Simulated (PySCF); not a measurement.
**One shape, several levels: C4F6 (hexafluoro-2-butyne)**

Wanted: a comparison of 6 runs (M06-L/def2-SVP, PBE/def2-SVP, PBE0/def2-SVP, SVWN5/def2-SVP, TPSS/def2-SVP, revPBE/def2-SVP) of C4F6 (hexafluoro-2-butyne). 

The calculation is run with PySCF 2.14.0.

## Step 1: The system as given

The species is C4F6 (10 atoms), meant as a singlet with charge 0. As SMILES, `FC(F)(F)C#CC(F)(F)F`. The coordinates come from a PBE0-D4/def2-TZVP relaxation.

Bond lengths: F1–C2 1.332 Å, C2–F3 1.332 Å, C2–F4 1.332 Å, C2–C5 1.467 Å, C5–C6 1.194 Å, C6–C7 1.467 Å, C7–F8 1.332 Å, C7–F9 1.332 Å, C7–F10 1.332 Å. Some angles: F1–C2–F3 108.1°, F1–C2–F4 108.1°, F1–C2–C5 110.8°, F3–C2–F4 108.1°, F3–C2–C5 110.8°, F4–C2–C5 110.8°, C2–C5–C6 180.0°, C5–C6–C7 180.0°, C6–C7–F8 110.8°, C6–C7–F9 110.8°.

## Step 2: The energy at M06-L/def2-SVP (run 1)

Contents of calc.py:

```python
from pyscf import gto, dft

system = gto.Mole()
system.atom = '''
F       -0.457930      -2.575180      -1.070930
C       -0.670720      -1.314450      -1.443270
F       -1.976620      -1.159370      -1.652910
F       -0.038990      -1.111400      -2.597850
C       -0.193560      -0.380760      -0.417380
C        0.194700       0.379780       0.417740
C        0.670770       1.314410       1.443280
F        1.181570       0.656410       2.482260
F       -0.326350       2.077920       1.886260
F        1.617140       2.112640       0.952790
'''
system.max_memory = 1860
system.verbose = 4
system.basis = 'def2-svp'
system.spin = 0
system.charge = 0
system.build()

ks = dft.RKS(system, xc='m06-l')
ks.conv_tol = 1e-10
ks.grids.level = 5
ks.kernel()
if not ks.converged:
    ks = ks.newton().run(ks.mo_coeff, ks.mo_occ)

e_final = ks.e_tot
print('Final energy', e_final)
```

Launch:

```bash
OMP_NUM_THREADS=1 python calc.py
```

What it wrote:

```text
PySCF version 2.14.0

[... 78 lines left out ...]
converged SCF energy = -750.743377171848
Final energy -750.7433771718476
```

Run time: 79 s. Hardware: 1 thread of Intel Xeon at 2.70GHz, shared host; peak memory 0.93 GiB.

## Step 3: The energy at PBE/def2-SVP (run 2)

Contents of run.py:

```python
from pyscf import gto, dft

mol = gto.M(
    atom='''
F     -0.865362    -4.866385    -2.023764
C     -1.267477    -2.483951    -2.727385
F     -3.735270    -2.190892    -3.123547
F     -0.073680    -2.100242    -4.909225
C     -0.365775    -0.719532    -0.788734
C      0.367930     0.717680     0.789414
C      1.267572     2.483875     2.727404
F      2.232844     1.240435     4.690792
F     -0.616712     3.926700     3.564515
F      3.055952     3.992311     1.800512
''',
    basis='def2-svp',
    max_memory=1860,
    unit='bohr',
    verbose=3,
)

mf = dft.RKS(mol, xc='pbe')
mf.conv_tol = 1e-10
mf.grids.level = 5
mf.kernel()
if not mf.converged:
    mf = mf.newton().run(mf.mo_coeff, mf.mo_occ)

e_tot = mf.e_tot
print('E(%s) = %.9f' % ('PBE', e_tot))
```

Launch:

```bash
OMP_NUM_THREADS=1 python run.py
```

What it wrote:

```text
converged SCF energy = -750.108031429206
E(PBE) = -750.108031429
```

It took 67 s on 1 thread of Intel Xeon at 2.70GHz, shared host; peak memory 0.92 GiB.

Runs 3 to 4 aren't shown in full; the table further down has their settings and results.

## Step 4: A single-point energy at TPSS/def2-SVP (run 5)

Contents of job.py:

```python
from pyscf import gto, dft

mol = gto.M(
    atom=[
    ('F', (-0.457930, -2.575180, -1.070930)),
    ('C', (-0.670720, -1.314450, -1.443270)),
    ('F', (-1.976620, -1.159370, -1.652910)),
    ('F', (-0.038990, -1.111400, -2.597850)),
    ('C', (-0.193560, -0.380760, -0.417380)),
    ('C', (0.194700, 0.379780, 0.417740)),
    ('C', (0.670770, 1.314410, 1.443280)),
    ('F', (1.181570, 0.656410, 2.482260)),
    ('F', (-0.326350, 2.077920, 1.886260)),
    ('F', (1.617140, 2.112640, 0.952790)),
],
    basis='def2-svp',
    verbose=4,
    max_memory=1860,
)

mf = dft.RKS(mol, xc='tpss')
mf.conv_tol = 1e-10
mf.grids.level = 5
mf.kernel()
if not mf.converged:
    mf = mf.newton().run(mf.mo_coeff, mf.mo_occ)

e_tot = mf.e_tot
print('Final energy', e_tot)
```

Launch:

```bash
OMP_NUM_THREADS=1 python job.py
```

What it wrote:

```text
PySCF version 2.14.0

[... 79 lines left out ...]
converged SCF energy = -750.900745898482
Final energy -750.9007458984819
```

It took 98 s on 1 thread of Intel Xeon at 2.70GHz, shared host; peak memory 0.94 GiB.

## Step 5: The energy at revPBE/def2-SVP (run 6)

Contents of job.py:

```python
# FC(F)(F)C#CC(F)(F)F
from pyscf import gto, dft

mol = gto.M(
    atom='''
F   -0.457930  -2.575180  -1.070930
C   -0.670720  -1.314450  -1.443270
F   -1.976620  -1.159370  -1.652910
F   -0.038990  -1.111400  -2.597850
C   -0.193560  -0.380760  -0.417380
C    0.194700   0.379780   0.417740
C    0.670770   1.314410   1.443280
F    1.181570   0.656410   2.482260
F   -0.326350   2.077920   1.886260
F    1.617140   2.112640   0.952790
''',
    charge=0,
    max_memory=1860,
    verbose=4,
    basis='def2-svp',
)

mf = dft.RKS(mol)
mf.xc = 'revpbe'
mf.grids.level = 5
mf.conv_tol = 1e-10
mf.kernel()
if not mf.converged:
    mf = mf.newton().run(mf.mo_coeff, mf.mo_occ)

etot = mf.e_tot
print('E(%s) = %.9f' % ('REVPBE', etot))
```

Launch:

```bash
OMP_NUM_THREADS=1 python job.py
```

What it wrote:

```text
PySCF version 2.14.0

[... 82 lines left out ...]
converged SCF energy = -750.600210002038
E(REVPBE) = -750.600210002
```

Run time: 68 s. Hardware: 1 thread of Intel Xeon at 2.70GHz, shared host; peak memory 0.92 GiB.

## Step 6: The series

| run | level | energy (Eh) | dipole moment (D) | HOMO energy (eV) | LUMO energy (eV) | wall time |
| --- | --- | --- | --- | --- | --- | --- |
| 1 | M06-L/def2-SVP | -750.743377 | 0.00 | -8.85 | -1.75 | 79 s |
| 2 | PBE/def2-SVP | -750.108031 | 0.00 | -8.38 | -1.91 | 67 s |
| 3 | PBE0/def2-SVP | -750.104226 | 0.00 | -9.98 | -1.05 | 47 s |
| 4 | SVWN5/def2-SVP | -745.727428 | 0.00 | -8.63 | -2.25 | 38 s |
| 5 | TPSS/def2-SVP | -750.900746 | 0.00 | -8.48 | -1.78 | 98 s |
| 6 | revPBE/def2-SVP | -750.600210 | 0.00 | -8.30 | -1.80 | 68 s |

## Step 7: Summary of results

```
            quantity          value
 run 6: total energy  -750.60021 Eh
run 6: dipole moment         0.00 D
  run 6: HOMO energy       -8.30 eV
  run 6: LUMO energy       -1.80 eV
run 6: HOMO–LUMO gap        6.50 eV
```

The HOMO–LUMO gap runs from 6.38 eV (SVWN5/def2-SVP) to 8.93 eV (PBE0/def2-SVP). Totals of different functionals can't be ranked against each other. All runs together took 6.6 min, the longest 98 s.
